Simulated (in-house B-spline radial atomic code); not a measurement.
# Mc⁹⁺: binding energies from hole states

Aim: binding energies of the shells of Mc⁹⁺, from runs with electrons taken out, set against the orbital energies of the parent.

The numbers are computed with in-house B-spline radial atomic code version 1 (Dirac-Hartree-Fock, average of configuration, Fermi nucleus, basis-set limit), except any that are marked as measured or tabulated.

## 1. The system

```
element       : moscovium (Z = 115)
charge        : +9
electrons     : 106
configuration : [Rn] 5f14 6d5 7s1
Hamiltonian   : Dirac-Coulomb
nucleus       : Fermi, rms radius 6.104 fm
```

Outer shells as boxes (Hund's rule):

[Rn] 5f14 6d5 7s1
```
[Rn] core
5f [↑↓][↑↓][↑↓][↑↓][↑↓][↑↓][↑↓]
6d [↑ ][↑ ][↑ ][↑ ][↑ ]
7s [↑ ]
```

The boxes draw the filling by Hund's rule, which heavy ions in jj coupling don't follow; these runs average over all states of the configuration.

The configuration is taken from the isoelectronic series, and need not be the lowest at this charge.

Input settings:

```ini
Z = 115
electrons = 106.0
configuration = [Rn] 5f14 6d5 7s1
hamiltonian = dirac
method = hf
spin_polarised = False
nucleus = fermi
rms_radius = 6.103572572549927
mass_number = 290
atomic_mass = 290.196235
speed_of_light = 137.035999084
```

This reference run was done before. Its total energy is -50927.271142 hartree, and its levels are (the highest eight at most):

| orbital | occupation | energy (eV) | <r> (bohr) |
| --- | --- | --- | --- |
| 6s1/2 | 2 | -323.53 | 0.8622 |
| 6p1/2 | 2 | -274.56 | 0.9049 |
| 5f5/2 | 6 | -260.92 | 0.6442 |
| 5f7/2 | 8 | -252.70 | 0.6585 |
| 6p3/2 | 4 | -210.11 | 1.092 |
| 6d3/2 | 2 | -149.39 | 1.257 |
| 6d5/2 | 3 | -143.16 | 1.314 |
| 7s1/2 | 1 | -126.89 | 1.694 |

## 2. The 4f5/2 hole

In configurations, a minus sign after the shell means j = l − 1/2 and a plus sign j = l + 1/2; the count of electrons follows.

Settings: those of step 1 with these lines changed.

```diff
@@ -1,4 +1,4 @@
 Z = 115
-electrons = 106.0
-configuration = [Rn] 5f14 6d5 7s1
+electrons = 105.0
+configuration = 1s2 2s2 2p6 3s2 3p6 3d10 4s2 4p6 4d10 4f-5 4f+8 5s2 5p6 5d10 5f14 6s2 6p6 6d5 7s1
 hamiltonian = dirac
```

From the run's result record (rounded, not every field):

```text
{
  "status": "converged",
  "iterations": 10,
  "energy [hartree]": {"total": -50879.0216608, "kinetic": 74950.8812998, "nuclear": -142376.779226, "coulomb": 17246.6393787, "exact_exchange": -699.763113369},
  "breit [hartree]": {"gaunt": 98.68584, "retardation": -9.879131, "frequency_dependence": -2.867431},
  "qed [hartree]": {"uehling": -38.02499, "wichmann_kroll": 2.433025},
  "recoil [hartree]": 0.04438279,
  "orbitals [hartree, bohr; first row names the columns]": [
    ["name", "occ", "eps", "<r>"],
    ["1s1/2", 2.0, -7615.1166, 0.0093174],
    ["2s1/2", 2.0, -1583.1227, 0.038164],
    ["2p1/2", 2.0, -1544.2508, 0.029336],
    ["2p3/2", 4.0, -1079.2471, 0.043266],
    ["3s1/2", 2.0, -436.77835, 0.10165],
    ["3p1/2", 2.0, -417.43774, 0.093673],
    ["3p3/2", 4.0, -303.74763, 0.1184],
    ["3d3/2", 4.0, -273.28249, 0.10085],
    ["3d5/2", 6.0, -254.77389, 0.1075],
    ["4s1/2", 2.0, -133.723, 0.21792],
    ["4p1/2", 2.0, -124.04326, 0.21312],
    ["4p3/2", 4.0, -90.963033, 0.25677],
    ["4d3/2", 4.0, -75.824579, 0.24793],
    ["4d5/2", 6.0, -70.760879, 0.25928],
    ["4f5/2", 5.0, -51.204005, 0.23953],
    ["4f7/2", 8.0, -49.733754, 0.24317],
    ["5s1/2", 2.0, -41.072548, 0.42977],
    ["5p1/2", 2.0, -36.599494, 0.43542],
    ["5p3/2", 4.0, -26.883932, 0.51764],
    ["5d3/2", 4.0, -20.253305, 0.5432],
    ["5d5/2", 6.0, -18.873865, 0.56669],
    ["5f5/2", 6.0, -10.789073, 0.62865],
    ["5f7/2", 8.0, -10.49364, 0.64264],
    ["6s1/2", 2.0, -12.883397, 0.8502],
    ["6p1/2", 2.0, -11.049524, 0.89006],
    ["6p3/2", 4.0, -8.5743643, 1.0685],
    ["6d3/2", 2.0, -6.2651178, 1.2173],
    ["6d5/2", 3.0, -6.0156241, 1.2703],
    ["7s1/2", 1.0, -5.282489, 1.6394]
  ],
  "sum_r [bohr^k]": {"-1": 1239.24, "1": 43.74514, "2": 34.5924},
  "energy_minus_base [hartree]": 48.2494811
}
```

Run time: 1.7 s. Hardware: 1 thread, shared host.

energy_minus_base is the energy less that of the reference run.

## 3. The 4f7/2 hole

Input settings:

```ini
Z = 115
electrons = 105.0
configuration = 1s2 2s2 2p6 3s2 3p6 3d10 4s2 4p6 4d10 4f-6 4f+7 5s2 5p6 5d10 5f14 6s2 6p6 6d5 7s1
hamiltonian = dirac
method = hf
spin_polarised = False
nucleus = fermi
rms_radius = 6.103572572549927
mass_number = 290
atomic_mass = 290.196235
speed_of_light = 137.035999084
```

Result record:

```text
{
  "status": "converged",
  "iterations": 10,
  "energy [hartree]": {"total": -50880.522974, "kinetic": 74955.0995062, "nuclear": -142385.084772, "coulomb": 17249.3207229, "exact_exchange": -699.858430673},
  "breit [hartree]": {"gaunt": 98.71715, "retardation": -9.879183, "frequency_dependence": -2.866484},
  "qed [hartree]": {"uehling": -38.02472, "wichmann_kroll": 2.433007},
  "recoil [hartree]": 0.04437827,
  "orbitals [hartree, bohr; first row names the columns]": [
    ["name", "occ", "eps", "<r>"],
    ["1s1/2", 2.0, -7615.042, 0.0093174],
    ["2s1/2", 2.0, -1583.0447, 0.038164],
    ["2p1/2", 2.0, -1544.175, 0.029337],
    ["2p3/2", 4.0, -1079.1665, 0.043266],
    ["3s1/2", 2.0, -436.71244, 0.10165],
    ["3p1/2", 2.0, -417.4232, 0.093687],
    ["3p3/2", 4.0, -303.64757, 0.1184],
    ["3d3/2", 4.0, -273.34007, 0.1009],
    ["3d5/2", 6.0, -254.62067, 0.10747],
    ["4s1/2", 2.0, -133.69731, 0.21794],
    ["4p1/2", 2.0, -124.12426, 0.21313],
    ["4p3/2", 4.0, -90.903313, 0.25682],
    ["4d3/2", 4.0, -75.9833, 0.24787],
    ["4d5/2", 6.0, -70.631166, 0.2594],
    ["4f5/2", 6.0, -51.252984, 0.23797],
    ["4f7/2", 7.0, -49.659158, 0.24487],
    ["5s1/2", 2.0, -41.068766, 0.42981],
    ["5p1/2", 2.0, -36.612302, 0.43537],
    ["5p3/2", 4.0, -26.877273, 0.51773],
    ["5d3/2", 4.0, -20.266494, 0.54305],
    ["5d5/2", 6.0, -18.863, 0.56689],
    ["5f5/2", 6.0, -10.810828, 0.62924],
    ["5f7/2", 8.0, -10.476908, 0.64197],
    ["6s1/2", 2.0, -12.883155, 0.85023],
    ["6p1/2", 2.0, -11.051263, 0.88998],
    ["6p3/2", 4.0, -8.5734396, 1.0686],
    ["6d3/2", 2.0, -6.2669074, 1.2171],
    ["6d5/2", 3.0, -6.0141018, 1.2706],
    ["7s1/2", 1.0, -5.2824152, 1.6395]
  ],
  "sum_r [bohr^k]": {"-1": 1239.312, "1": 43.74474, "2": 34.59626},
  "energy_minus_base [hartree]": 46.7481679
}
```

Wall time 1.7 s (1 thread, shared host).

## 4. The 5s hole

Input settings:

```ini
Z = 115
electrons = 105.0
configuration = 1s2 2s2 2p6 3s2 3p6 3d10 4s2 4p6 4d10 4f14 5s1 5p6 5d10 5f14 6s2 6p6 6d5 7s1
hamiltonian = dirac
method = hf
spin_polarised = False
nucleus = fermi
rms_radius = 6.103572572549927
mass_number = 290
atomic_mass = 290.196235
speed_of_light = 137.035999084
```

Result record:

```text
{
  "status": "converged",
  "iterations": 13,
  "energy [hartree]": {"total": -50888.0901026, "kinetic": 74913.4609743, "nuclear": -142399.994776, "coulomb": 17299.3218544, "exact_exchange": -700.878155344},
  "breit [hartree]": {"gaunt": 98.61503, "retardation": -9.864951, "frequency_dependence": -2.867426},
  "qed [hartree]": {"uehling": -37.96217, "wichmann_kroll": 2.429416},
  "recoil [hartree]": 0.0443473,
  "orbitals [hartree, bohr; first row names the columns]": [
    ["name", "occ", "eps", "<r>"],
    ["1s1/2", 2.0, -7614.4864, 0.0093173],
    ["2s1/2", 2.0, -1582.2091, 0.038162],
    ["2p1/2", 2.0, -1543.4298, 0.029334],
    ["2p3/2", 4.0, -1078.3237, 0.043261],
    ["3s1/2", 2.0, -435.66836, 0.10166],
    ["3p1/2", 2.0, -416.40623, 0.093682],
    ["3p3/2", 4.0, -302.6688, 0.11842],
    ["3d3/2", 4.0, -272.30971, 0.1009],
    ["3d5/2", 6.0, -253.67592, 0.10751],
    ["4s1/2", 2.0, -132.91041, 0.21848],
    ["4p1/2", 2.0, -123.34198, 0.2135],
    ["4p3/2", 4.0, -90.333563, 0.25729],
    ["4d3/2", 4.0, -75.336024, 0.2486],
    ["4d5/2", 6.0, -70.141584, 0.26011],
    ["4f5/2", 6.0, -50.527045, 0.23916],
    ["4f7/2", 8.0, -49.003448, 0.24448],
    ["5s1/2", 1.0, -40.731681, 0.43404],
    ["5p1/2", 2.0, -36.249338, 0.43712],
    ["5p3/2", 4.0, -26.648857, 0.52031],
    ["5d3/2", 4.0, -20.136344, 0.54574],
    ["5d5/2", 6.0, -18.760521, 0.5695],
    ["5f5/2", 6.0, -10.742077, 0.63333],
    ["5f7/2", 8.0, -10.428107, 0.64686],
    ["6s1/2", 2.0, -12.838799, 0.85176],
    ["6p1/2", 2.0, -11.029342, 0.89178],
    ["6p3/2", 4.0, -8.5523363, 1.0709],
    ["6d3/2", 2.0, -6.2535882, 1.2198],
    ["6d5/2", 3.0, -6.0027085, 1.2732],
    ["7s1/2", 1.0, -5.4872541, 1.6393]
  ],
  "sum_r [bohr^k]": {"-1": 1239.44, "1": 43.71227, "2": 34.68254},
  "energy_minus_base [hartree]": 39.1810393
}
```

It took 2.6 s on 1 thread, shared host.

## 5. The 5p1/2 hole

Input settings:

```ini
Z = 115
electrons = 105.0
configuration = 1s2 2s2 2p6 3s2 3p6 3d10 4s2 4p6 4d10 4f14 5s2 5p-1 5p+4 5d10 5f14 6s2 6p6 6d5 7s1
hamiltonian = dirac
method = hf
spin_polarised = False
nucleus = fermi
rms_radius = 6.103572572549927
mass_number = 290
atomic_mass = 290.196235
speed_of_light = 137.035999084
```

Result record:

```text
{
  "status": "converged",
  "iterations": 10,
  "energy [hartree]": {"total": -50892.5316289, "kinetic": 74919.5151339, "nuclear": -142410.478685, "coulomb": 17299.6200432, "exact_exchange": -701.188120673},
  "breit [hartree]": {"gaunt": 98.55991, "retardation": -9.863975, "frequency_dependence": -2.872348},
  "qed [hartree]": {"uehling": -38.00131, "wichmann_kroll": 2.431253},
  "recoil [hartree]": 0.04452911,
  "orbitals [hartree, bohr; first row names the columns]": [
    ["name", "occ", "eps", "<r>"],
    ["1s1/2", 2.0, -7614.6025, 0.0093172],
    ["2s1/2", 2.0, -1582.2638, 0.03816],
    ["2p1/2", 2.0, -1543.4166, 0.029335],
    ["2p3/2", 4.0, -1078.3469, 0.043261],
    ["3s1/2", 2.0, -435.70087, 0.10165],
    ["3p1/2", 2.0, -416.36647, 0.093692],
    ["3p3/2", 4.0, -302.6716, 0.11842],
    ["3d3/2", 4.0, -272.297, 0.1009],
    ["3d5/2", 6.0, -253.67447, 0.10751],
    ["4s1/2", 2.0, -132.95473, 0.21827],
    ["4p1/2", 2.0, -123.27379, 0.21372],
    ["4p3/2", 4.0, -90.342729, 0.25737],
    ["4d3/2", 4.0, -75.303623, 0.24851],
    ["4d5/2", 6.0, -70.141106, 0.26016],
    ["4f5/2", 6.0, -50.503846, 0.23912],
    ["4f7/2", 8.0, -48.996215, 0.24451],
    ["5s1/2", 2.0, -40.699336, 0.43131],
    ["5p1/2", 1.0, -36.473188, 0.43864],
    ["5p3/2", 4.0, -26.738867, 0.51967],
    ["5d3/2", 4.0, -20.038613, 0.54676],
    ["5d5/2", 6.0, -18.785612, 0.56915],
    ["5f5/2", 6.0, -10.711105, 0.63433],
    ["5f7/2", 8.0, -10.436527, 0.64656],
    ["6s1/2", 2.0, -12.858557, 0.8519],
    ["6p1/2", 2.0, -11.007264, 0.89145],
    ["6p3/2", 4.0, -8.5601606, 1.0703],
    ["6d3/2", 2.0, -6.2455842, 1.2209],
    ["6d5/2", 3.0, -6.0050955, 1.2728],
    ["7s1/2", 1.0, -5.2757229, 1.6416]
  ],
  "sum_r [bohr^k]": {"-1": 1239.532, "1": 43.70918, "2": 34.67914},
  "energy_minus_base [hartree]": 34.7395129
}
```

Run time: 2.5 s. Hardware: 1 thread, shared host.

## 6. The 5p3/2 hole

Input settings:

```ini
Z = 115
electrons = 105.0
configuration = 1s2 2s2 2p6 3s2 3p6 3d10 4s2 4p6 4d10 4f14 5s2 5p-2 5p+3 5d10 5f14 6s2 6p6 6d5 7s1
hamiltonian = dirac
method = hf
spin_polarised = False
nucleus = fermi
rms_radius = 6.103572572549927
mass_number = 290
atomic_mass = 290.196235
speed_of_light = 137.035999084
```

Result record:

```text
{
  "status": "converged",
  "iterations": 10,
  "energy [hartree]": {"total": -50902.0016063, "kinetic": 74964.9733944, "nuclear": -142479.900327, "coulomb": 17314.4842495, "exact_exchange": -701.558922806},
  "breit [hartree]": {"gaunt": 98.65435, "retardation": -9.865419, "frequency_dependence": -2.852838},
  "qed [hartree]": {"uehling": -38.02136, "wichmann_kroll": 2.432754},
  "recoil [hartree]": 0.04436193,
  "orbitals [hartree, bohr; first row names the columns]": [
    ["name", "occ", "eps", "<r>"],
    ["1s1/2", 2.0, -7614.1634, 0.0093173],
    ["2s1/2", 2.0, -1581.9835, 0.038161],
    ["2p1/2", 2.0, -1543.1727, 0.029334],
    ["2p3/2", 4.0, -1078.0694, 0.043263],
    ["3s1/2", 2.0, -435.46794, 0.10165],
    ["3p1/2", 2.0, -416.18129, 0.093684],
    ["3p3/2", 4.0, -302.43563, 0.11844],
    ["3d3/2", 4.0, -272.08416, 0.1009],
    ["3d5/2", 6.0, -253.44721, 0.10752],
    ["4s1/2", 2.0, -132.75062, 0.21834],
    ["4p1/2", 2.0, -123.14912, 0.21354],
    ["4p3/2", 4.0, -90.137785, 0.25775],
    ["4d3/2", 4.0, -75.150603, 0.24874],
    ["4d5/2", 6.0, -69.953253, 0.26028],
    ["4f5/2", 6.0, -50.334116, 0.23932],
    ["4f7/2", 8.0, -48.80773, 0.24464],
    ["5s1/2", 2.0, -40.64658, 0.43119],
    ["5p1/2", 2.0, -36.284901, 0.43725],
    ["5p3/2", 3.0, -26.69132, 0.52241],
    ["5d3/2", 4.0, -20.087024, 0.5464],
    ["5d5/2", 6.0, -18.646212, 0.5707],
    ["5f5/2", 6.0, -10.701275, 0.63511],
    ["5f7/2", 8.0, -10.366913, 0.64922],
    ["6s1/2", 2.0, -12.836822, 0.85331],
    ["6p1/2", 2.0, -11.020935, 0.89278],
    ["6p3/2", 4.0, -8.5443997, 1.0699],
    ["6d3/2", 2.0, -6.2506218, 1.2206],
    ["6d5/2", 3.0, -5.9961189, 1.2745],
    ["7s1/2", 1.0, -5.271669, 1.6427]
  ],
  "sum_r [bohr^k]": {"-1": 1240.137, "1": 43.68173, "2": 34.68299},
  "energy_minus_base [hartree]": 25.2695355
}
```

Wall time 1.8 s (1 thread, shared host).

## 7. The 5d3/2 hole

Input settings:

```ini
Z = 115
electrons = 105.0
configuration = 1s2 2s2 2p6 3s2 3p6 3d10 4s2 4p6 4d10 4f14 5s2 5p6 5d-3 5d+6 5f14 6s2 6p6 6d5 7s1
hamiltonian = dirac
method = hf
spin_polarised = False
nucleus = fermi
rms_radius = 6.103572572549927
mass_number = 290
atomic_mass = 290.196235
speed_of_light = 137.035999084
```

Result record:

```text
{
  "status": "converged",
  "iterations": 10,
  "energy [hartree]": {"total": -50908.565283, "kinetic": 74972.3579875, "nuclear": -142496.579759, "coulomb": 17317.8086392, "exact_exchange": -702.152150388},
  "breit [hartree]": {"gaunt": 98.68379, "retardation": -9.873802, "frequency_dependence": -2.865293},
  "qed [hartree]": {"uehling": -38.02111, "wichmann_kroll": 2.432775},
  "recoil [hartree]": 0.04439285,
  "orbitals [hartree, bohr; first row names the columns]": [
    ["name", "occ", "eps", "<r>"],
    ["1s1/2", 2.0, -7614.0409, 0.0093173],
    ["2s1/2", 2.0, -1581.937, 0.038162],
    ["2p1/2", 2.0, -1543.0885, 0.029335],
    ["2p3/2", 4.0, -1078.0429, 0.043262],
    ["3s1/2", 2.0, -435.44137, 0.10165],
    ["3p1/2", 2.0, -416.13833, 0.093684],
    ["3p3/2", 4.0, -302.4155, 0.11842],
    ["3d3/2", 4.0, -272.02972, 0.10091],
    ["3d5/2", 6.0, -253.42069, 0.10751],
    ["4s1/2", 2.0, -132.72881, 0.21832],
    ["4p1/2", 2.0, -123.08889, 0.21357],
    ["4p3/2", 4.0, -90.129803, 0.2575],
    ["4d3/2", 4.0, -75.075589, 0.24904],
    ["4d5/2", 6.0, -69.926189, 0.2603],
    ["4f5/2", 6.0, -50.280889, 0.2393],
    ["4f7/2", 8.0, -48.773696, 0.24467],
    ["5s1/2", 2.0, -40.710306, 0.43151],
    ["5p1/2", 2.0, -36.16471, 0.43709],
    ["5p3/2", 4.0, -26.665145, 0.52026],
    ["5d3/2", 3.0, -20.071364, 0.54504],
    ["5d5/2", 6.0, -18.71693, 0.57032],
    ["5f5/2", 6.0, -10.603945, 0.63706],
    ["5f7/2", 8.0, -10.384326, 0.64898],
    ["6s1/2", 2.0, -12.839005, 0.85315],
    ["6p1/2", 2.0, -10.998583, 0.89401],
    ["6p3/2", 4.0, -8.5521164, 1.0715],
    ["6d3/2", 2.0, -6.2374955, 1.2245],
    ["6d5/2", 3.0, -5.9986624, 1.2743],
    ["7s1/2", 1.0, -5.2716488, 1.6428]
  ],
  "sum_r [bohr^k]": {"-1": 1240.282, "1": 43.66926, "2": 34.67092},
  "energy_minus_base [hartree]": 18.7058589
}
```

Wall time 1.9 s (1 thread, shared host).

Radial density 4πr²n(r) and radial functions P(r) = rR(r):

| r (bohr) | 4πr²n | 5d5/2 | 6d5/2 | 7s1/2 |
| --- | --- | --- | --- | --- |
| 0.00128 | 109.8 | 0.0001 | 0.0000 | 0.1012 |
| 0.00199 | 153.4 | 0.0003 | 0.0002 | 0.1131 |
| 0.00309 | 194.7 | 0.0012 | 0.0005 | 0.1148 |
| 0.00482 | 216.5 | 0.0040 | 0.0018 | 0.0954 |
| 0.00750 | 204.2 | 0.0130 | 0.0059 | 0.0428 |
| 0.0117 | 178.8 | 0.0400 | 0.0181 | -0.0464 |
| 0.0182 | 196.1 | 0.1118 | 0.0505 | -0.1392 |
| 0.0283 | 234.1 | 0.2723 | 0.1229 | -0.1460 |
| 0.0441 | 202.5 | 0.5298 | 0.2383 | 0.0220 |
| 0.0686 | 220.1 | 0.6764 | 0.3007 | 0.2186 |
| 0.107 | 214.9 | 0.2182 | 0.0860 | 0.0341 |
| 0.166 | 174.7 | -0.7478 | -0.3428 | -0.3022 |
| 0.259 | 150.6 | -0.5914 | -0.2083 | 0.1276 |
| 0.403 | 78.29 | 1.0738 | 0.5246 | 0.3175 |
| 0.628 | 60.68 | 1.4502 | 0.1810 | -0.5261 |
| 0.978 | 25.21 | 0.4817 | -0.9203 | -0.0195 |
| 1.52 | 6.974 | 0.0445 | -0.8720 | 0.9710 |
| 2.37 | 0.4678 | 0.0010 | -0.2113 | 0.4929 |
| 3.69 | 0.001935 | 0.0000 | -0.0093 | 0.0396 |
| 5.75 | 7.194e-08 | 0.0000 | 0.0000 | 0.0003 |

Clear maxima of the radial density (full grid of the record): 0.0048, 0.028, 0.086, 0.21 bohr.

## 8. The 5d5/2 hole

Input settings:

```ini
Z = 115
electrons = 105.0
configuration = 1s2 2s2 2p6 3s2 3p6 3d10 4s2 4p6 4d10 4f14 5s2 5p6 5d-4 5d+5 5f14 6s2 6p6 6d5 7s1
hamiltonian = dirac
method = hf
spin_polarised = False
nucleus = fermi
rms_radius = 6.103572572549927
mass_number = 290
atomic_mass = 290.196235
speed_of_light = 137.035999084
```

Result record:

```text
{
  "status": "converged",
  "iterations": 10,
  "energy [hartree]": {"total": -50909.9029144, "kinetic": 74976.4411392, "nuclear": -142505.245961, "coulomb": 17321.1589796, "exact_exchange": -702.257072518},
  "breit [hartree]": {"gaunt": 98.70055, "retardation": -9.873889, "frequency_dependence": -2.864223},
  "qed [hartree]": {"uehling": -38.02082, "wichmann_kroll": 2.432758},
  "recoil [hartree]": 0.04438634,
  "orbitals [hartree, bohr; first row names the columns]": [
    ["name", "occ", "eps", "<r>"],
    ["1s1/2", 2.0, -7613.9636, 0.0093173],
    ["2s1/2", 2.0, -1581.8708, 0.038162],
    ["2p1/2", 2.0, -1543.0351, 0.029335],
    ["2p3/2", 4.0, -1077.9662, 0.043263],
    ["3s1/2", 2.0, -435.39359, 0.10165],
    ["3p1/2", 2.0, -416.09731, 0.093684],
    ["3p3/2", 4.0, -302.36572, 0.11842],
    ["3d3/2", 4.0, -272.00616, 0.1009],
    ["3d5/2", 6.0, -253.35962, 0.10752],
    ["4s1/2", 2.0, -132.68723, 0.21832],
    ["4p1/2", 2.0, -123.07258, 0.21354],
    ["4p3/2", 4.0, -90.084121, 0.25752],
    ["4d3/2", 4.0, -75.074799, 0.24876],
    ["4d5/2", 6.0, -69.863613, 0.26061],
    ["4f5/2", 6.0, -50.255928, 0.23935],
    ["4f7/2", 8.0, -48.725482, 0.24468],
    ["5s1/2", 2.0, -40.689155, 0.43157],
    ["5p1/2", 2.0, -36.263371, 0.43754],
    ["5p3/2", 4.0, -26.579608, 0.52038],
    ["5d3/2", 4.0, -20.0714, 0.54674],
    ["5d5/2", 5.0, -18.690139, 0.56966],
    ["5f5/2", 6.0, -10.677814, 0.636],
    ["5f7/2", 8.0, -10.307757, 0.65062],
    ["6s1/2", 2.0, -12.831742, 0.85349],
    ["6p1/2", 2.0, -11.013388, 0.89327],
    ["6p3/2", 4.0, -8.5450602, 1.0723],
    ["6d3/2", 2.0, -6.2476724, 1.2214],
    ["6d5/2", 3.0, -5.9895204, 1.2769],
    ["7s1/2", 1.0, -5.270566, 1.6431]
  ],
  "sum_r [bohr^k]": {"-1": 1240.357, "1": 43.6609, "2": 34.66921},
  "energy_minus_base [hartree]": 17.3682275
}
```

Run time: 1.9 s. Hardware: 1 thread, shared host.

## 9. Binding energies

| hole | ΔSCF (eV) | −ε of the parent (eV) | −ε less ΔSCF (eV) |
| --- | --- | --- | --- |
| 4f5/2 | 1312.94 | 1332.41 | 19.47 |
| 4f7/2 | 1272.08 | 1291.04 | 18.96 |
| 5s | 1066.17 | 1074.95 | 8.78 |
| 5p1/2 | 945.31 | 953.86 | 8.55 |
| 5p3/2 | 687.62 | 694.04 | 6.42 |
| 5d3/2 | 509.01 | 515.01 | 5.99 |
| 5d5/2 | 472.61 | 478.13 | 5.51 |

Koopmans' values overshoot, as they freeze the orbitals; relaxation lowers the cost by 19.5 eV for 4f5/2 and 5.51 eV for 5d5/2. The spin-orbit splitting of the 4f hole is 40.85 eV. Two partly filled shells share a symmetry and can mix in the average, which may lower the energy, in these hole states: 5s; 5d3/2; 5d5/2. Values are for the free ion, measured from the vacuum level.
